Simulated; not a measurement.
# CsKICl: the cost of one run

Method: DFT PBE, scalar-relativistic, plane waves, PAW.

**1. The structure to begin with**

It takes space group P4/mmm (No. 123, tetragonal). The conventional cell has a = 4.991 Å, b = 4.991 Å, c = 7.509 Å, α = 90.00°, β = 90.00°, γ = 90.00°. K (site symmetry 4/mmm) is surrounded by 4 I at 3.53 Å and 2 Cl at 3.75 Å. Around Cs (site symmetry 4/mmm) lie 4 Cl at 3.53 Å and 2 I at 3.75 Å. I (site symmetry 4/mmm) is surrounded by 4 K at 3.53 Å and 2 Cs at 3.75 Å. Cl (site symmetry 4/mmm) has 4 Cs at 3.53 Å and 2 K at 3.75 Å as nearest neighbours.

Coordinates:

```xyz
4
Lattice="4.9911 0.0000 0.0000 0.0000 4.9911 0.0000 0.0000 0.0000 7.5094" Properties=species:S:1:pos:R:3 pbc="T T T"
K     0.0000    0.0000    0.0000
Cs    2.4956    2.4956    3.7547
I     2.4956    2.4956    0.0000
Cl    0.0000    0.0000    3.7547
```

The structure comes from the Materials Project (structure only).

**2. A first look at the start**

input.yaml

```yaml
crystal:
  lattice:
    - [4.991113, 0.0, 0.0]
    - [0.0, 4.991113, 0.0]
    - [0.0, 0.0, 7.509419]
  atoms:
    - { symbol: K, position: [0.0, 0.0, 0.0] }
    - { symbol: Cs, position: [0.5, 0.5, 0.5] }
    - { symbol: I, position: [0.5, 0.5, 0.0] }
    - { symbol: Cl, position: [0.0, 0.0, 0.5] }
basis:
  ecutwfc: 350.0
kpoints:
  mp_grid: { grid: [4, 4, 4] }
hamiltonian:
  xc: pbe
scf:
  occupations: { method: gaussian, width: 0.1 }
output:
  forces: true
  stress: true
  eigenvalues: true
```

Command:

```
dft run input.yaml --threads 1 --pin off --max-ram 1536MiB --backend cpu --events-out ev --progress --plain --runs-dir out
```

Q: Estimate wall time and peak memory on 1 thread of Arm Neoverse N1, shared host.

About 8.7 s, with a peak of 0.45 GiB.
